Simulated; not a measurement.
# GaTc: the cost of one run

Computed with an electronic-structure code (DFT PBE, scalar-relativistic, plane waves, PAW, unless a step's input says otherwise).

### 1 The system as given

Symmetry: P-6m2, No. 187, hexagonal system. The conventional cell has a = 2.859 Å, b = 2.859 Å, c = 4.076 Å, α = 90.00°, β = 90.00°, γ = 120.00°. Around Ga (site symmetry -6m2) lie 6 Tc at 2.62 Å and 6 Ga at 2.86 Å. Around Tc (site symmetry -6m2) lie 6 Ga at 2.62 Å and 6 Tc at 2.86 Å.

Structure file:

```cif
data_structure
_symmetry_space_group_name_H-M 'P-6m2'
_symmetry_Int_Tables_number 187
_cell_length_a 2.8589
_cell_length_b 2.8589
_cell_length_c 4.0763
_cell_angle_alpha 90.000
_cell_angle_beta 90.000
_cell_angle_gamma 120.000
_cell_volume 28.85
loop_
_atom_site_label
_atom_site_type_symbol
_atom_site_symmetry_multiplicity
_atom_site_Wyckoff_symbol
_atom_site_fract_x
_atom_site_fract_y
_atom_site_fract_z
_atom_site_occupancy
Ga1 Ga 1 f 0.66667 0.33333 0.50000 1
Tc1 Tc 1 c 0.33333 0.66667 0.00000 1
```

The structure comes from the Materials Project (structure only).

### 2 Self-consistent density

Contents of input.yaml:

```yaml
crystal:
  lattice:
    - [2.8588704425, 0.0, 0.0]
    - [-1.4294352213, 2.4758544294, 0.0]
    - [0.0, 0.0, 4.07629366]
  atoms:
    - { symbol: Ga, position: [0.66666667, 0.33333333, 0.5] }
    - { symbol: Tc, position: [0.33333333, 0.66666667, 0.0] }
basis:
  ecutwfc: 600
  fft_grid_basis: typed
kpoints:
  mp_grid: { grid: [15, 15, 8] }
hamiltonian:
  xc: pbe
  pseudopotentials: { kind: paw }
scf:
  occupations: { method: gaussian, width: 0.05 }
output:
  forces: true
  stress: true
  eigenvalues: true
  bader: true
  write_density: true
  volumetric_format: npy
  elf: true
```

The run is started by

```
$ dft run input.yaml --threads 1 --pin off --max-ram 2560MiB --backend cpu --events-out ev --progress --plain --runs-dir out
```

Q: Estimate wall time and peak memory on 1 thread of Arm Neoverse N1, shared host.

About 41 s, with a peak of 0.4 GiB.
